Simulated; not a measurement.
# Si63Se defect cell: levels of theory

Aim: for Si63Se defect cell, compare levels of theory.

Computed with an electronic-structure code (DFT LDA, scalar-relativistic, plane waves, PAW, and further levels as typed in the inputs, unless a step's input says otherwise).

### 1 The structure to begin with

The structure is triclinic, space group P1 (No. 1). Conventional cell: a = 10.804 Å, b = 10.804 Å, c = 10.804 Å, α = 90.00°, β = 90.00°, γ = 90.00°. Around Se (site symmetry 1) lie 4 Si at 2.30 to 2.40 Å. Around Si (site symmetry 1) lie 4 Si at 2.33 to 2.35 Å. Around Si (site symmetry 1) lie 4 Si at 2.28 to 2.37 Å. Si (site symmetry 1) is surrounded by 4 Si at 2.34 to 2.37 Å. Around Si (site symmetry 1) lie 1 Se at 2.32 Å and 3 Si at 2.34 to 2.37 Å. Around Si (site symmetry 1) lie 4 Si at 2.34 to 2.38 Å. Around Si (site symmetry 1) lie 4 Si at 2.30 to 2.35 Å. Around Si (site symmetry 1) lie 4 Si at 2.30 to 2.36 Å. Only part of the 64 independent sites is listed.

As a file:

```
Se Si
1.0
    10.80400    0.00000    0.00000
     0.00000   10.80400    0.00000
     0.00000    0.00000   10.80400
Se Si
1 63
Cartesian
  0.0338 -0.0093 0.0007
  0.0082 2.6852 2.7010
  2.7010 -0.0351 2.7214
  2.7130 2.6885 -0.0034
  1.3606 1.3453 1.3456
  1.3214 4.0626 4.0540
  4.0570 1.3200 4.0845
  4.0546 4.0438 1.3911
  -0.0009 -0.0290 5.3939
  -0.0458 2.7220 8.0947
  2.6861 0.0214 8.0700
  2.7117 2.6597 5.3888
  1.3264 1.3797 6.7878
  1.3439 4.0683 9.4499
  4.0629 1.3354 9.4193
  4.0154 4.0592 6.7975
  0.0054 5.3915 0.0382
  0.0047 8.1050 2.7061
  2.6984 5.3958 2.6723
  2.7110 8.1011 0.0239
  1.3431 6.7144 1.3485
  1.3845 9.4458 4.0337
  4.0276 6.7315 4.0455
  4.0279 9.4835 1.3448
  0.0022 5.4308 5.4321
  -0.0043 8.1096 8.1177
  2.6971 5.3664 8.1161
  2.7189 8.1113 5.3835
  1.3466 6.7407 6.7465
  1.3764 9.4841 9.4669
  4.0625 6.7660 9.4533
  4.0500 9.4400 6.7514
  5.4472 0.0174 -0.0068
  5.3926 2.6837 2.7085
  8.1108 -0.0289 2.7107
  8.0916 2.7295 0.0031
  6.7869 1.3413 1.3447
  6.7585 4.0726 4.0628
  9.4288 1.3542 4.0519
  9.4449 4.0385 1.3855
  5.3942 -0.0169 5.4147
  5.4046 2.6995 8.1186
  8.1128 0.0072 8.1223
  8.1087 2.6887 5.3948
  6.7421 1.3547 6.7309
  6.7159 4.0533 9.4268
  9.4145 1.3580 9.4393
  9.4634 4.0409 6.7301
  5.3771 5.3917 -0.0055
  5.3855 8.0974 2.6703
  8.1033 5.3661 2.6971
  8.1169 8.1248 0.0343
  6.7214 6.7677 1.3746
  6.7721 9.4349 4.0597
  9.4907 6.7226 4.0610
  9.4757 9.4396 1.3622
  5.3806 5.3858 5.3857
  5.4058 8.1012 8.1221
  8.0842 5.3994 8.1222
  8.1142 8.0765 5.4153
  6.7429 6.7602 6.7585
  6.7769 9.4558 9.4164
  9.4261 6.7671 9.4483
  9.4763 9.4590 6.7375
```

### 2 Relaxing cell and atoms: Si63Se defect cell, no spin

Input file input.yaml:

```yaml
crystal:
  lattice:
    - [10.804, 0.0, 0.0]
    - [0.0, 10.804, 0.0]
    - [0.0, 0.0, 10.804]
  atoms:
    - { symbol: Se, position: [0.0031294441, -0.0008625275, 6.07556e-05] }
    - { symbol: Si, position: [0.0007543804, 0.2485395723, 0.2500038237] }
    - { symbol: Si, position: [0.2499983517, -0.0032482864, 0.2518838541] }
    - { symbol: Si, position: [0.2511116226, 0.248842227, -0.0003175643] }
    - { symbol: Si, position: [0.1259353931, 0.1245161858, 0.1245506311] }
    - { symbol: Si, position: [0.1223098086, 0.3760266203, 0.3752293241] }
    - { symbol: Si, position: [0.3755080709, 0.1221741493, 0.3780557195] }
    - { symbol: Si, position: [0.3752857007, 0.3742833396, 0.12875615] }
    - { symbol: Si, position: [-8.40171e-05, -0.0026854474, 0.4992498559] }
    - { symbol: Si, position: [-0.0042360517, 0.2519426075, 0.7492290368] }
    - { symbol: Si, position: [0.24862541, 0.0019853205, 0.7469435846] }
    - { symbol: Si, position: [0.2509911687, 0.246178425, 0.498774233] }
    - { symbol: Si, position: [0.1227707889, 0.1277063599, 0.6282694574] }
    - { symbol: Si, position: [0.1243902004, 0.376556337, 0.8746668153] }
    - { symbol: Si, position: [0.376051577, 0.1236063732, 0.8718375801] }
    - { symbol: Si, position: [0.3716621646, 0.3757092222, 0.6291606721] }
    - { symbol: Si, position: [0.0004987257, 0.4990288696, 0.0035394648] }
    - { symbol: Si, position: [0.0004392852, 0.7501877712, 0.2504675634] }
    - { symbol: Si, position: [0.2497549478, 0.4994271078, 0.2473436441] }
    - { symbol: Si, position: [0.2509285896, 0.7498245549, 0.0022086004] }
    - { symbol: Si, position: [0.1243172557, 0.6214709924, 0.1248156042] }
    - { symbol: Si, position: [0.1281461261, 0.8742902201, 0.373352727] }
    - { symbol: Si, position: [0.3727904629, 0.6230562443, 0.3744442915] }
    - { symbol: Si, position: [0.372815657, 0.877772379, 0.1244767952] }
    - { symbol: Si, position: [0.0002011262, 0.5026624204, 0.5027828925] }
    - { symbol: Si, position: [-0.0003938041, 0.7506145395, 0.7513606564] }
    - { symbol: Si, position: [0.2496429925, 0.4967086026, 0.7512119691] }
    - { symbol: Si, position: [0.2516555948, 0.7507691644, 0.4982903653] }
    - { symbol: Si, position: [0.1246371209, 0.6239063869, 0.6244451847] }
    - { symbol: Si, position: [0.1274007501, 0.8778315062, 0.8762392044] }
    - { symbol: Si, position: [0.3760158184, 0.6262525527, 0.8749773377] }
    - { symbol: Si, position: [0.3748599344, 0.8737529708, 0.6248965801] }
    - { symbol: Si, position: [0.5041835376, 0.0016087363, -0.0006333155] }
    - { symbol: Si, position: [0.4991263853, 0.2483996853, 0.2506930218] }
    - { symbol: Si, position: [0.7507248162, -0.0026714581, 0.2509002873] }
    - { symbol: Si, position: [0.7489458122, 0.252641098, 0.0002903443] }
    - { symbol: Si, position: [0.6281798039, 0.1241519311, 0.124466894] }
    - { symbol: Si, position: [0.6255549951, 0.3769547358, 0.3760475426] }
    - { symbol: Si, position: [0.8727165421, 0.1253385796, 0.3750411787] }
    - { symbol: Si, position: [0.8742057227, 0.3738002494, 0.128235056] }
    - { symbol: Si, position: [0.4992773297, -0.0015659434, 0.5011794018] }
    - { symbol: Si, position: [0.5002418048, 0.2498596559, 0.7514463195] }
    - { symbol: Si, position: [0.7509045269, 0.0006704739, 0.7517848954] }
    - { symbol: Si, position: [0.7505250582, 0.2488579749, 0.4993293554] }
    - { symbol: Si, position: [0.6240355936, 0.1253882304, 0.6230044708] }
    - { symbol: Si, position: [0.6216078749, 0.3751631894, 0.8725258783] }
    - { symbol: Si, position: [0.8713865641, 0.1256910973, 0.8736837223] }
    - { symbol: Si, position: [0.8759184106, 0.3740173015, 0.6229230611] }
    - { symbol: Si, position: [0.4976980424, 0.4990467841, -0.000506077] }
    - { symbol: Si, position: [0.4984756385, 0.7494796225, 0.2471564193] }
    - { symbol: Si, position: [0.7500268214, 0.496679658, 0.2496411397] }
    - { symbol: Si, position: [0.7512908073, 0.7520213602, 0.0031736028] }
    - { symbol: Si, position: [0.6221190529, 0.6264045265, 0.1272330289] }
    - { symbol: Si, position: [0.626815174, 0.8732796671, 0.3757623044] }
    - { symbol: Si, position: [0.8784432723, 0.6222282976, 0.3758817803] }
    - { symbol: Si, position: [0.8770590346, 0.8737104942, 0.1260791749] }
    - { symbol: Si, position: [0.4980175999, 0.4984964669, 0.4984874486] }
    - { symbol: Si, position: [0.5003559935, 0.7498315786, 0.7517662259] }
    - { symbol: Si, position: [0.7482593871, 0.4997569869, 0.7517791123] }
    - { symbol: Si, position: [0.7510380918, 0.7475478687, 0.5012314026] }
    - { symbol: Si, position: [0.624114369, 0.6257134145, 0.6255566094] }
    - { symbol: Si, position: [0.6272571619, 0.8752157718, 0.8715682972] }
    - { symbol: Si, position: [0.8724641619, 0.6263534883, 0.8745218135] }
    - { symbol: Si, position: [0.8771065884, 0.8755061807, 0.6236133548] }
scf:
  occupations: { method: gaussian, width: 0.05 }
output:
  forces: true
  stress: false
  eigenvalues: true
hamiltonian:
  xc: lda
kpoints:
  mp_grid: { grid: [2, 2, 2], shift: [0.5, 0.5, 0.5] }
relax:
  f_tol: 0.015
  max_steps: 60
  cell: { stress_tol: 0.05, fix: [shape] }
```

On the command line:

```
$ dft run input.yaml --threads 8 --pin off --max-ram 24576MiB --backend cpu --events-out ev --progress --plain --runs-dir out
```

Log:

```text
Warning: RAYON_NUM_THREADS=8 ignored (pool sized by the plan → 8); use --threads N
Engine: dft, x86_64-unknown-linux-gnu
Pseudopotentials: kind: paw
Pseudopotential: Se, paw, valence charge 16, recommended cutoff 420 eV (normal), Se.paw
Pseudopotential: Si, paw, valence charge 4, recommended cutoff 420 eV (normal), Si.paw
Functional definition: SPW92
  exchange = slater_x
  correlation = pw_c
Crystal: 64 atoms, lattice volume = 1261.112 Å³
Basis set: ecut = 420 eV, 24573 PW (Γ)
Bands: 198, of which v1, the nominal top of the filled ones, is band 134 counted from 1 (133 counted from 0)
Symmetry: 1 space group operations
Space group: P1 (ITA 1), of the structure as read, at distance tolerance 1.1e-4 Å
k-points: 4 of 8 (time reversal used)
Non-local potential: Se, projectors of the file, l = 0: 2, l = 1: 2, l = 2: 3, l = 3: 1
Non-local potential: Si, projectors of the file, l = 0: 2, l = 1: 2, l = 2: 2
PAW form: soft (Blöchl's): semilocal exchange-correlation on the pseudo side does not see the compensation charge
PAW frozen core: Se, regenerated for the run's functional, and the local potential with it (the file was generated under x = pbe(κ = 0.804, μ = 0.2195149727645171), c = pbe(β = 0.06672455060314922))
PAW frozen core: Si, regenerated for the run's functional, and the local potential with it (the file was generated under x = pbe(κ = 0.804, μ = 0.2195149727645171), c = pbe(β = 0.06672455060314922))
PAW one-centre angular grid: Se, 590 points (default); XC on 64 Gauss nodes
PAW one-centre angular grid: Si, 110 points (default); XC on 64 Gauss nodes
Initial density: superposition of atomic densities (neutral atoms: chi_scale 0, normalization atom), corrected by the library's trained network
Initial wavefunctions: pseudopotential atomic-orbital guess
Functional: x = slater, c = lda
SCF iter   1: F=—  HF=-43726.082528 eV  |F-HF|=—  |Δ(HF+E_count)|=         —  Δρ=4.85e-3  dr2=3.63e-1  ethr=1.77e-3  ⟨swp⟩=7.0  Hψ=3993  notcnv=0  defer=30
preconditioner: auto → Resta (q_TF=auto, 2.108 Å⁻¹)  ε∞=5.5  [insulator: Δε(μ)=0.298 eV  Ē_g=7.908 eV  σ=0.050 eV  W_gap=1.00  n_scr=202 (ndim 8)  ℏωp=16.8 eV  f_vac=0.000  D(μ)=0.00/eV (n_scr^D=0)  ε∞_Penn≈5.5]
SCF iter   2: F=—  HF=-43726.022992 eV  |F-HF|=—  |Δ(HF+E_count)|=   5.95e-2  Δρ=2.55e-3  dr2=6.40e-2  ethr=1.36e-4  ⟨swp⟩=2.0  Hψ=916  notcnv=0  defer=154
SCF iter   3: F=—  HF=-43726.008845 eV  |F-HF|=—  |Δ(HF+E_count)|=   1.41e-2  Δρ=6.93e-4  dr2=8.91e-3  ethr=2.39e-5  ⟨swp⟩=2.0  Hψ=1096  notcnv=0  defer=154
SCF iter   4: F=—  HF=-43726.007208 eV  |F-HF|=—  |Δ(HF+E_count)|=   1.64e-3  Δρ=1.32e-4  dr2=3.09e-4  ethr=3.32e-6  ⟨swp⟩=2.0  Hψ=1097  notcnv=0  defer=154
SCF iter   5: F=—  HF=-43726.007179 eV  |F-HF|=—  |Δ(HF+E_count)|=   2.95e-5  Δρ=4.32e-5  dr2=3.40e-5  ethr=1.15e-7  ⟨swp⟩=2.0  Hψ=1096  notcnv=0  defer=154
SCF iter   6: F=—  HF=-43726.006221 eV  |F-HF|=—  |Δ(HF+E_count)|=   9.58e-4  Δρ=1.24e-5  dr2=2.97e-6  ethr=1.27e-8  ⟨swp⟩=2.0  Hψ=1328  notcnv=0  defer=219
SCF iter   7: F=—  HF=-43726.006221 eV  |F-HF|=—  |Δ(HF+E_count)|=   2.99e-8  Δρ=2.78e-6  dr2=2.82e-7  ethr=1.11e-9  ⟨swp⟩=2.0  Hψ=1098  notcnv=0  defer=219
SCF iter   8: F=-43726.006221 eV  HF=-43726.006221 eV  |F-HF|=6.94e-9  |Δ(HF+E_count)|=   1.76e-8  Δρ=5.36e-7  dr2=1.14e-8  ethr=3.73e-11  ⟨swp⟩=14.5  Hψ=4671  notcnv=0
SCF 1 converged in 8 iterations: F = -43726.006221 eV  dr2 = 1.14e-8
relax step   1: F+E_penalty+E_count = -43726.00622061 eV  Δ(F+E_penalty+E_count) = +0.000e0 eV  max|allowed force component| = 1.432e0 eV/Å  Δτ_max = 0.0000 Å  P = +0.249 GPa  Ω = 1261.112 Å³  fix = [alpha, beta, gamma, b/a, c/a]  reactions: b/a -0.042, c/a +0.006 GPa; alpha -0.047, beta +0.203, gamma -0.064 GPa/rad  (8 SCF iters, dr2 threshold 1.00e-7 eV, accepted)
[... 13 lines left out ...]
[... 119 lines left out ...]
    - { symbol: Si, position: [0.12531555158261765, 0.12506630639044627, 0.6246102452099487] }
    - { symbol: Si, position: [0.12532725242006867, 0.37528363614087534, 0.8748488980688661] }
    - { symbol: Si, position: [0.3755620608463997, 0.1250441486546961, 0.8748353873668528] }
    - { symbol: Si, position: [0.374830516940947, 0.37456946316906725, 0.6253271639583552] }
    - { symbol: Si, position: [-6.249029897666412e-5, 0.49966161071223336, 0.0002323353533652076] }
    - { symbol: Si, position: [0.0016746031108185427, 0.7482570699611201, 0.25164909051349793] }
    - { symbol: Si, position: [0.25006543905374595, 0.49925301192881827, 0.25036117949375974] }
    - { symbol: Si, position: [0.25135909850156496, 0.7482594328032331, 0.001961282108913992] }
    - { symbol: Si, position: [0.12531746810047148, 0.6240575389011063, 0.1256022228267329] }
    - { symbol: Si, position: [0.125330168547049, 0.8742866839540447, 0.3758549543803852] }
    - { symbol: Si, position: [0.3748276174799382, 0.6247613345520188, 0.3751256812838514] }
    - { symbol: Si, position: [0.3755596963181686, 0.8742850306755877, 0.12562284140887503] }
    - { symbol: Si, position: [-5.108782569640119e-5, 0.499669699000745, 0.5002371444405779] }
    - { symbol: Si, position: [-0.0018079661780213544, 0.7482440460393893, 0.74882645042959] }
    - { symbol: Si, position: [0.25008247898162667, 0.5000832325319654, 0.7500890459801206] }
    - { symbol: Si, position: [0.2500808072488769, 0.749522944144393, 0.5006510811906425] }
    - { symbol: Si, position: [0.12511439591862403, 0.6246484127803484, 0.6252165700968673] }
    - { symbol: Si, position: [0.13453853335526414, 0.8650632114709101, 0.8656208566182227] }
    - { symbol: Si, position: [0.374964114351802, 0.6246321053056949, 0.8750650758712731] }
    - { symbol: Si, position: [0.37496307147442304, 0.8744842223779996, 0.6252163486156975] }
    - { symbol: Si, position: [0.49993446604509284, -0.0003370666198315081, 0.00022843714503564203] }
    - { symbol: Si, position: [0.4995224916639918, 0.24981354913667145, 0.25038556810095147] }
    - { symbol: Si, position: [0.7485036941078991, 0.0014035822240802238, 0.25165130922860274] }
    - { symbol: Si, position: [0.7485358600673705, 0.2510660390614755, 0.001969347392215685] }
    - { symbol: Si, position: [0.624307574411553, 0.1250546535565125, 0.12561350524897777] }
    - { symbol: Si, position: [0.6250387520121345, 0.3745698420614628, 0.37514338953580795] }
    - { symbol: Si, position: [0.8745382477450202, 0.12503887726819063, 0.37586756293244894] }
    - { symbol: Si, position: [0.8745553490640688, 0.37528123416392106, 0.1256195147851825] }
    - { symbol: Si, position: [0.4999490743500657, -0.00033863709719535715, 0.5002561553031749] }
    - { symbol: Si, position: [0.5003500193066132, 0.2498157320812859, 0.7500850580234802] }
    - { symbol: Si, position: [0.7485261077309462, -0.0020884734681168274, 0.7488211174916852] }
    - { symbol: Si, position: [0.7497926952289659, 0.24980767124827108, 0.5006608344941298] }
    - { symbol: Si, position: [0.6249185870650994, 0.12484122394613176, 0.6252237929729662] }
    - { symbol: Si, position: [0.624914877338525, 0.37467803149112106, 0.8750601291765221] }
    - { symbol: Si, position: [0.8653425411282875, 0.13423971388580433, 0.8656379666100762] }
    - { symbol: Si, position: [0.8747699620399919, 0.37468611969530513, 0.6252072982216331] }
    - { symbol: Si, position: [0.49994368494403707, 0.4996534808868561, 0.00023943279040836447] }
    - { symbol: Si, position: [0.500355116123575, 0.7495162519471849, 0.2503724280383894] }
    - { symbol: Si, position: [0.7497938818572043, 0.5000762892747721, 0.2503761811814764] }
    - { symbol: Si, position: [0.7485353109622432, 0.7482474220383235, -0.0014897628892432042] }
    - { symbol: Si, position: [0.6249208522684787, 0.6246421835821375, 0.1254094651579007] }
    - { symbol: Si, position: [0.624910451137982, 0.8744843420645255, 0.3752562174897596] }
    - { symbol: Si, position: [0.874769274050203, 0.6246356769324864, 0.3752558087737795] }
    - { symbol: Si, position: [0.8653171896277154, 0.8650523487381446, 0.13486322758836247] }
    - { symbol: Si, position: [0.49992961709887185, 0.4996678198357312, 0.50022947346672] }
    - { symbol: Si, position: [0.49952255159770204, 0.7495179615723803, 0.7500998719313701] }
    - { symbol: Si, position: [0.7497779190709744, 0.49923067177669517, 0.7500749814186538] }
    - { symbol: Si, position: [0.7497910528218682, 0.7495152243998741, 0.4998151281119834] }
    - { symbol: Si, position: [0.6250278537449977, 0.6247641784604859, 0.625329300044271] }
    - { symbol: Si, position: [0.6243232667676138, 0.874269220890691, 0.8748583109959435] }
    - { symbol: Si, position: [0.8745376480052186, 0.6240249224101431, 0.8748416782736534] }
    - { symbol: Si, position: [0.8745553086735524, 0.8742659782436665, 0.6246098906872563] }
```

Wall time 4.3 min (8 threads of Intel Xeon at 2.50GHz (Skylake/Cascade Lake), shared host); peak memory 4.4 GiB.

Step by step:

| step | energy from step 1 (eV/cell) | largest force component (eV/Å) | pressure (GPa) | volume (Å³) |
| --- | --- | --- | --- | --- |
| 1 | 0.0000 | 1.4316 | 0.25 | 1261.11 |
| 2 | -0.8919 | 0.4346 | 0.07 | 1262.41 |
| 3 | -0.9943 | 0.0291 | 0.03 | 1263.39 |
| 4 | -0.9951 | 0.0020 | -0.01 | 1263.91 |
| 5 | -0.9962 | 0.0020 | 0.00 | 1263.91 |

Step 1 is the start. Step 5 repeats the geometry before it on a plane-wave basis chosen anew for that cell, so its energy need not be comparable with the rows above.

|  | before | after | change |
| --- | --- | --- | --- |
| a (Å) | 10.804 | 10.812 | +0.1 % |
| b (Å) | 10.804 | 10.812 | +0.1 % |
| c (Å) | 10.804 | 10.812 | +0.1 % |
| volume (Å³/atom) | 19.70 | 19.75 | +0.2 % |
| shortest distance (Å) | 2.277 | 2.316 | +1.7 % |
| space group (0.01 Å) | P1 | P-43m | changed |

[end of part 1 of 3]
